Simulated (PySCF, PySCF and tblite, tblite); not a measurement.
# C10H15N: conformers and averaged spectra, part 2 of 3

PySCF and tblite. Atoms count from 0. The steps go on from the part before.

## (6) Shieldings, conformer 1: KT3/6-31G*

Job settings and geometry (Å):

```
{"job": {"xc": "KT3", "basis": "6-31G*", "kind": "nmr", "pop": true}, "charge": 0, "multiplicity": 1}
C     -1.312953     2.473441     0.624594
C     -1.570013     1.118548    -0.041197
N     -0.618573     0.109144     0.359440
C     -0.977392    -0.671856     1.519581
C     -1.770021    -1.932978     1.164367
C      0.557465    -0.095952    -0.322567
C      1.000272     0.799284    -1.307294
C      2.178233     0.583863    -1.993893
C      2.969177    -0.518999    -1.723963
C      2.550762    -1.409592    -0.751085
C      1.369119    -1.210622    -0.065964
H     -0.320256     2.838957     0.375570
H     -2.049588     3.200639     0.292207
H     -1.379163     2.382416     1.706447
H     -1.552544     1.226247    -1.128645
H     -2.570590     0.769582     0.232250
H     -1.582858    -0.042103     2.178783
H     -0.073774    -0.941064     2.072093
H     -1.192240    -2.573469     0.503377
H     -2.015094    -2.487707     2.066564
H     -2.695382    -1.669225     0.657287
H      0.430115     1.683523    -1.542181
H      2.484229     1.296164    -2.747411
H      3.891822    -0.680656    -2.260140
H      3.148723    -2.281232    -0.524288
H      1.079475    -1.943739     0.669342
```

The log of the run:

```text
coarse grid: 21224 points
cycle   1  E = -452.1312911413  dE =  1.289e+00  |g| = 6.869e-01  |ddm| = 4.844e+00
cycle   2  E = -452.0258685743  dE =  1.054e-01  |g| = 9.251e-01  |ddm| = 2.043e+00
cycle   3  E = -452.2633562912  dE = -2.375e-01  |g| = 1.603e-01  |ddm| = 1.258e+00
cycle   4  E = -452.2692859015  dE = -5.930e-03  |g| = 6.915e-02  |ddm| = 2.731e-01
cycle   5  E = -452.2706858174  dE = -1.400e-03  |g| = 7.581e-03  |ddm| = 9.806e-02
cycle   6  E = -452.2706947850  dE = -8.968e-06  |g| = 5.328e-03  |ddm| = 1.293e-02
cycle   7  E = -452.2707022000  dE = -7.415e-06  |g| = 9.593e-04  |ddm| = 5.790e-03
final grid: 203656 points
cycle   8  E = -452.0745600309  dE = -2.131e-04  |g| = 3.452e-03  |ddm| = 7.480e-02
cycle   9  E = -452.0745535373  dE =  6.494e-06  |g| = 6.092e-03  |ddm| = 1.019e-02
cycle  10  E = -452.0745627918  dE = -9.254e-06  |g| = 9.576e-04  |ddm| = 6.714e-03
cycle  11  E = -452.0745629907  dE = -1.989e-07  |g| = 4.552e-04  |ddm| = 1.462e-03
cycle  12  E = -452.0745630441  dE = -5.345e-08  |g| = 1.614e-04  |ddm| = 7.094e-04
cycle  13  E = -452.0745630510  dE = -6.849e-09  |g| = 3.994e-05  |ddm| = 2.228e-04
cycle  14  E = -452.0745630514  dE = -3.711e-10  |g| = 1.184e-05  |ddm| = 5.184e-05
converged SCF energy = -452.0745630514

GIAO shielding tensors (ppm)
atom      isotropic    diamagn.    paramagn.     s11        s22        s33       span
  0 C      179.747     250.593     -70.846    162.692    184.574    191.976     29.283
  1 C      148.450     246.757     -98.307    129.438    139.939    175.974     46.536
  2 N      187.258     327.122    -139.864    164.690    187.372    209.712     45.021
  3 C      148.442     246.758     -98.316    129.421    139.953    175.951     46.530
  4 C      179.764     250.589     -70.825    162.732    184.562    191.998     29.266
  5 C       67.240     250.450    -183.210      7.973     41.311    152.436    144.463
  6 C       98.193     262.693    -164.500     26.759     88.705    179.114    152.355
  7 C       80.557     255.491    -174.934     -7.704     71.993    177.383    185.087
  8 C       92.759     254.811    -162.053     11.763     84.747    181.765    170.002
  9 C       80.564     255.492    -174.927     -7.696     72.006    177.383    185.079
 10 C       98.185     262.706    -164.521     26.735     88.687    179.132    152.398
 11 H       31.072      31.970      -0.898     25.800     31.906     35.509      9.709
 12 H       31.856      30.433       1.423     28.066     28.604     38.897     10.830
 13 H       31.335      31.810      -0.476     26.737     31.066     36.202      9.465
 14 H       28.954      33.296      -4.341     25.976     28.158     32.729      6.753
 15 H       29.130      33.054      -3.924     23.294     30.623     33.473     10.179
 16 H       29.130      33.051      -3.922     23.290     30.624     33.476     10.186
 17 H       28.953      33.301      -4.348     25.972     28.164     32.722      6.750
 18 H       31.073      31.974      -0.901     25.798     31.906     35.515      9.717
 19 H       31.859      30.435       1.424     28.069     28.609     38.900     10.831
 20 H       31.337      31.813      -0.475     26.741     31.066     36.205      9.463
 21 H       26.305      35.470      -9.165     21.040     25.818     32.057     11.017
 22 H       25.682      28.797      -3.116     22.005     26.457     28.583      6.577
 23 H       26.269      26.771      -0.502     22.906     27.912     27.991      5.085
 24 H       25.682      28.800      -3.118     22.006     26.458     28.582      6.576
 25 H       26.304      35.477      -9.172     21.040     25.814     32.059     11.019
```

It took 65 s on 1 thread of Arm Neoverse V1, shared host; peak memory 0.78 GiB.

Key values: HOMO -4.14 eV, LUMO -0.29 eV; dipole 2.00 D.

## (7) Single-point energy, conformer 1: PBE0/def2-SVP

Changed since step 6:

```diff
@@ -1,2 +1,2 @@
-{"job": {"xc": "KT3", "basis": "6-31G*", "kind": "nmr", "pop": true}, "charge": 0, "multiplicity": 1}
+{"job": {"xc": "PBE0", "basis": "def2-SVP", "kind": "sp"}, "charge": 0, "multiplicity": 1}
 C     -1.312953     2.473441     0.624594
```

The log of the run:

```text
coarse grid: 21224 points
cycle   1  E = -443.8635794863  dE =  1.585e+00  |g| = 4.707e-01  |ddm| = 5.846e+00
cycle   2  E = -443.8553544969  dE =  8.225e-03  |g| = 5.229e-01  |ddm| = 1.302e+00
cycle   3  E = -443.9257736940  dE = -7.042e-02  |g| = 1.023e-01  |ddm| = 6.363e-01
cycle   4  E = -443.9279684610  dE = -2.195e-03  |g| = 4.679e-02  |ddm| = 1.816e-01
cycle   5  E = -443.9285495276  dE = -5.811e-04  |g| = 5.683e-03  |ddm| = 6.408e-02
cycle   6  E = -443.9285557004  dE = -6.173e-06  |g| = 3.119e-03  |ddm| = 9.334e-03
final grid: 203656 points
cycle   7  E = -443.9938679844  dE = -7.384e-05  |g| = 1.069e-02  |ddm| = 6.412e-02
cycle   8  E = -443.9938561517  dE =  1.183e-05  |g| = 1.257e-02  |ddm| = 2.768e-02
cycle   9  E = -443.9938980486  dE = -4.190e-05  |g| = 2.312e-03  |ddm| = 1.612e-02
cycle  10  E = -443.9938995665  dE = -1.518e-06  |g| = 3.908e-04  |ddm| = 3.077e-03
cycle  11  E = -443.9938995982  dE = -3.177e-08  |g| = 1.656e-04  |ddm| = 5.448e-04
cycle  12  E = -443.9938996041  dE = -5.802e-09  |g| = 4.265e-05  |ddm| = 2.274e-04
cycle  13  E = -443.9938996045  dE = -4.159e-10  |g| = 8.748e-06  |ddm| = 5.820e-05
converged SCF energy = -443.9938996045
```

Wall time 26 s (1 thread of Arm Neoverse V1, shared host); peak memory 0.89 GiB.

This run: HOMO -5.32 eV, LUMO 0.24 eV; dipole 2.06 D.

## (8) Shieldings, conformer 2: KT3/6-31G*

Job settings and geometry (Å):

```
{"job": {"xc": "KT3", "basis": "6-31G*", "kind": "nmr", "pop": false}, "charge": 0, "multiplicity": 1}
C      1.479861     2.043130     1.033515
C      0.717282     1.904154    -0.287783
N      0.431970     0.542049    -0.669914
C      1.504392    -0.200783    -1.295301
C      2.184244    -1.200182    -0.356127
C     -0.701089    -0.104508    -0.221706
C     -1.562312     0.474107     0.720964
C     -2.714480    -0.168215     1.129635
C     -3.053928    -1.411405     0.627049
C     -2.214073    -1.999370    -0.302707
C     -1.061806    -1.365113    -0.720265
H      1.568405     3.092901     1.302825
H      0.958856     1.519215     1.830743
H      2.480173     1.626979     0.943801
H      1.308257     2.360827    -1.089243
H     -0.224973     2.454552    -0.232937
H      2.244873     0.520582    -1.648252
H      1.123744    -0.728080    -2.177205
H      2.630191    -0.688120     0.492307
H      1.461545    -1.918288     0.022350
H      2.965489    -1.737058    -0.888687
H     -1.337266     1.433990     1.156781
H     -3.351217     0.311065     1.860054
H     -3.952476    -1.912448     0.953429
H     -2.458499    -2.968933    -0.713608
H     -0.448208    -1.858434    -1.456443
```

The log of the run:

```text
coarse grid: 21224 points
cycle   1  E = -452.1313490834  dE =  1.288e+00  |g| = 6.845e-01  |ddm| = 4.836e+00
cycle   2  E = -452.0270561125  dE =  1.043e-01  |g| = 9.223e-01  |ddm| = 2.028e+00
cycle   3  E = -452.2631007396  dE = -2.360e-01  |g| = 1.499e-01  |ddm| = 1.243e+00
cycle   4  E = -452.2679110262  dE = -4.810e-03  |g| = 7.398e-02  |ddm| = 2.670e-01
cycle   5  E = -452.2694912447  dE = -1.580e-03  |g| = 9.149e-03  |ddm| = 1.035e-01
cycle   6  E = -452.2695072417  dE = -1.600e-05  |g| = 5.282e-03  |ddm| = 1.680e-02
cycle   7  E = -452.2695139905  dE = -6.749e-06  |g| = 1.524e-03  |ddm| = 6.425e-03
final grid: 203656 points
cycle   8  E = -452.0732968464  dE = -2.073e-04  |g| = 3.793e-03  |ddm| = 7.970e-02
cycle   9  E = -452.0732810977  dE =  1.575e-05  |g| = 8.244e-03  |ddm| = 1.399e-02
cycle  10  E = -452.0733006649  dE = -1.957e-05  |g| = 1.100e-03  |ddm| = 9.817e-03
cycle  11  E = -452.0733009354  dE = -2.705e-07  |g| = 5.268e-04  |ddm| = 1.836e-03
cycle  12  E = -452.0733010054  dE = -7.001e-08  |g| = 1.356e-04  |ddm| = 7.591e-04
cycle  13  E = -452.0733010097  dE = -4.351e-09  |g| = 3.840e-05  |ddm| = 1.746e-04
cycle  14  E = -452.0733010100  dE = -3.063e-10  |g| = 1.869e-05  |ddm| = 6.029e-05
converged SCF energy = -452.0733010100

GIAO shielding tensors (ppm)
atom      isotropic    diamagn.    paramagn.     s11        s22        s33       span
  0 C      177.813     251.545     -73.733    161.943    181.264    190.231     28.287
  1 C      144.457     245.331    -100.874    122.708    135.314    175.350     52.642
  2 N      186.862     327.037    -140.175    160.336    193.043    207.206     46.871
  3 C      146.472     245.735     -99.263    119.960    143.561    175.895     55.935
  4 C      177.904     251.560     -73.655    158.623    183.284    191.806     33.183
  5 C       68.121     250.817    -182.696      6.085     45.059    153.219    147.135
  6 C       96.322     263.118    -166.796     24.322     86.154    178.492    154.170
  7 C       80.279     255.631    -175.351     -8.349     71.723    177.464    185.813
  8 C       92.496     254.911    -162.414     11.791     83.943    181.754    169.963
  9 C       80.792     255.415    -174.623     -7.243     71.951    177.667    184.910
 10 C       95.779     262.009    -166.230     24.174     78.319    184.845    160.671
 11 H       31.739      30.765       0.974     27.761     28.798     38.660     10.899
 12 H       30.981      32.872      -1.891     26.522     31.700     34.722      8.200
 13 H       31.222      32.320      -1.098     26.577     31.514     35.574      8.997
 14 H       29.202      32.053      -2.851     24.202     29.261     34.142      9.940
 15 H       28.663      32.369      -3.707     25.248     27.930     32.810      7.562
 16 H       29.322      32.610      -3.289     24.755     29.806     33.404      8.650
 17 H       28.349      32.250      -3.901     24.910     26.657     33.480      8.570
 18 H       31.623      32.815      -1.192     26.926     31.648     36.295      9.369
 19 H       30.617      32.803      -2.186     24.929     32.983     33.940      9.010
 20 H       31.846      30.965       0.880     28.041     28.789     38.707     10.666
 21 H       26.267      35.632      -9.365     21.166     25.754     31.882     10.717
 22 H       25.644      28.987      -3.343     21.951     26.428     28.552      6.601
 23 H       26.233      26.886      -0.653     22.839     27.889     27.972      5.133
 24 H       25.648      28.661      -3.013     21.975     26.482     28.488      6.513
 25 H       26.233      34.921      -8.689     21.270     25.614     31.814     10.544
```

Wall time 62 s (1 thread of Arm Neoverse V1, shared host); peak memory 0.84 GiB.

In short: HOMO -4.18 eV, LUMO -0.31 eV; dipole 1.87 D.

## (9) Single-point energy, conformer 2: PBE0/def2-SVP

Changed since step 8:

```diff
@@ -1,2 +1,2 @@
-{"job": {"xc": "KT3", "basis": "6-31G*", "kind": "nmr", "pop": false}, "charge": 0, "multiplicity": 1}
+{"job": {"xc": "PBE0", "basis": "def2-SVP", "kind": "sp"}, "charge": 0, "multiplicity": 1}
 C      1.479861     2.043130     1.033515
```

The log of the run:

```text
coarse grid: 21224 points
cycle   1  E = -443.8631339471  dE =  1.584e+00  |g| = 4.682e-01  |ddm| = 5.869e+00
cycle   2  E = -443.8558675471  dE =  7.266e-03  |g| = 5.168e-01  |ddm| = 1.299e+00
cycle   3  E = -443.9246666900  dE = -6.880e-02  |g| = 9.786e-02  |ddm| = 6.331e-01
cycle   4  E = -443.9265855325  dE = -1.919e-03  |g| = 4.828e-02  |ddm| = 1.801e-01
cycle   5  E = -443.9271970258  dE = -6.115e-04  |g| = 6.686e-03  |ddm| = 6.706e-02
cycle   6  E = -443.9272061399  dE = -9.114e-06  |g| = 3.052e-03  |ddm| = 1.259e-02
final grid: 203656 points
cycle   7  E = -443.9924017339  dE = -6.735e-05  |g| = 1.067e-02  |ddm| = 6.991e-02
cycle   8  E = -443.9923888620  dE =  1.287e-05  |g| = 1.278e-02  |ddm| = 2.778e-02
cycle   9  E = -443.9924315802  dE = -4.272e-05  |g| = 2.198e-03  |ddm| = 1.612e-02
cycle  10  E = -443.9924329238  dE = -1.344e-06  |g| = 4.053e-04  |ddm| = 2.927e-03
cycle  11  E = -443.9924329592  dE = -3.534e-08  |g| = 1.695e-04  |ddm| = 6.173e-04
cycle  12  E = -443.9924329654  dE = -6.163e-09  |g| = 4.583e-05  |ddm| = 2.516e-04
cycle  13  E = -443.9924329658  dE = -4.836e-10  |g| = 9.039e-06  |ddm| = 6.658e-05
converged SCF energy = -443.9924329658
```

It took 25 s on 1 thread of Arm Neoverse V1, shared host; peak memory 0.94 GiB.

In short: HOMO -5.36 eV, LUMO 0.24 eV; dipole 1.95 D.

## (10) Shieldings, conformer 3: KT3/6-31G*

Job settings and geometry (Å):

```
{"job": {"xc": "KT3", "basis": "6-31G*", "kind": "nmr", "pop": false}, "charge": 0, "multiplicity": 1}
C     -2.736512    -1.372844    -0.539796
C     -1.423504    -1.147468     0.206838
N     -0.615715    -0.106654    -0.400784
C     -1.238146     1.196825    -0.527705
C     -1.426325     1.912904     0.813838
C      0.761142    -0.139789    -0.182188
C      1.347797    -0.918180     0.820235
C      2.721617    -0.974998     0.966277
C      3.552939    -0.256193     0.127429
C      2.986736     0.521384    -0.869729
C      1.617616     0.577696    -1.025991
H     -3.181098    -2.307321    -0.206385
H     -3.451722    -0.576461    -0.352203
H     -2.551495    -1.438941    -1.608946
H     -0.842705    -2.070988     0.147993
H     -1.641209    -0.947248     1.267858
H     -2.203145     1.076918    -1.023134
H     -0.615687     1.818672    -1.171071
H     -2.112051     1.366360     1.456741
H     -0.469003     2.003717     1.323337
H     -1.830414     2.908613     0.649789
H      0.733059    -1.473731     1.511269
H      3.143566    -1.582681     1.754327
H      4.624963    -0.300769     0.246091
H      3.620540     1.083230    -1.541063
H      1.207711     1.170558    -1.829751
```

The log of the run:

```text
coarse grid: 21224 points
cycle   1  E = -452.1326562303  dE =  1.266e+00  |g| = 6.769e-01  |ddm| = 4.826e+00
cycle   2  E = -452.0399898803  dE =  9.267e-02  |g| = 8.962e-01  |ddm| = 1.989e+00
cycle   3  E = -452.2643477001  dE = -2.244e-01  |g| = 1.101e-01  |ddm| = 1.185e+00
cycle   4  E = -452.2660799115  dE = -1.732e-03  |g| = 7.603e-02  |ddm| = 2.165e-01
cycle   5  E = -452.2678025455  dE = -1.723e-03  |g| = 8.631e-03  |ddm| = 1.040e-01
cycle   6  E = -452.2678171835  dE = -1.464e-05  |g| = 4.888e-03  |ddm| = 1.528e-02
cycle   7  E = -452.2678229463  dE = -5.763e-06  |g| = 1.263e-03  |ddm| = 6.504e-03
final grid: 203656 points
cycle   8  E = -452.0713210265  dE = -2.092e-04  |g| = 3.524e-03  |ddm| = 7.433e-02
cycle   9  E = -452.0713065935  dE =  1.443e-05  |g| = 7.821e-03  |ddm| = 1.414e-02
cycle  10  E = -452.0713244142  dE = -1.782e-05  |g| = 8.370e-04  |ddm| = 1.002e-02
cycle  11  E = -452.0713245777  dE = -1.635e-07  |g| = 4.101e-04  |ddm| = 1.376e-03
cycle  12  E = -452.0713246212  dE = -4.349e-08  |g| = 1.378e-04  |ddm| = 5.821e-04
cycle  13  E = -452.0713246262  dE = -4.954e-09  |g| = 5.576e-05  |ddm| = 2.068e-04
cycle  14  E = -452.0713246270  dE = -7.710e-10  |g| = 1.716e-05  |ddm| = 7.470e-05
converged SCF energy = -452.0713246270

GIAO shielding tensors (ppm)
atom      isotropic    diamagn.    paramagn.     s11        s22        s33       span
  0 C      177.244     249.842     -72.598    162.773    177.539    191.420     28.647
  1 C      151.260     247.236     -95.976    132.536    147.952    173.291     40.756
  2 N      189.025     324.909    -135.884    142.835    196.922    227.319     84.484
  3 C      148.896     246.238     -97.342    125.702    144.801    176.186     50.484
  4 C      182.771     251.446     -68.676    168.832    187.165    192.315     23.484
  5 C       61.586     250.690    -189.104     -0.239     36.622    148.375    148.613
  6 C       91.492     263.294    -171.802     14.319     79.024    181.134    166.815
  7 C       80.767     255.921    -175.154     -7.132     71.604    177.828    184.961
  8 C       90.025     254.584    -164.559      9.483     79.271    181.322    171.839
  9 C       81.168     255.360    -174.192     -5.718     71.304    177.919    183.637
 10 C       89.089     261.544    -172.454     15.566     73.743    177.958    162.391
 11 H       31.385      29.954       1.430     27.018     29.201     37.935     10.916
 12 H       31.003      31.608      -0.605     26.760     30.571     35.678      8.918
 13 H       31.401      31.097       0.305     27.629     29.773     36.801      9.172
 14 H       29.442      33.562      -4.120     23.043     31.954     33.330     10.287
 15 H       29.003      33.602      -4.599     25.282     28.248     33.478      8.196
 16 H       29.010      33.442      -4.432     24.881     29.388     32.761      7.880
 17 H       28.651      33.561      -4.909     22.841     29.509     33.604     10.763
 18 H       31.182      32.479      -1.297     26.427     31.253     35.866      9.439
 19 H       31.580      32.301      -0.721     26.869     32.794     35.076      8.207
 20 H       32.118      30.888       1.229     28.172     28.945     39.235     11.063
 21 H       26.209      35.841      -9.632     21.463     25.183     31.980     10.517
 22 H       25.639      29.016      -3.377     21.999     26.415     28.503      6.505
 23 H       26.104      26.501      -0.397     22.737     27.694     27.881      5.144
 24 H       25.615      28.417      -2.801     21.996     26.578     28.272      6.276
 25 H       25.810      34.530      -8.720     21.123     24.769     31.538     10.415
```

Wall time 61 s (1 thread of Arm Neoverse V1, shared host); peak memory 0.8 GiB.

This run: HOMO -4.30 eV, LUMO -0.38 eV; dipole 1.42 D.

(Part 2 of 3 ends here.)
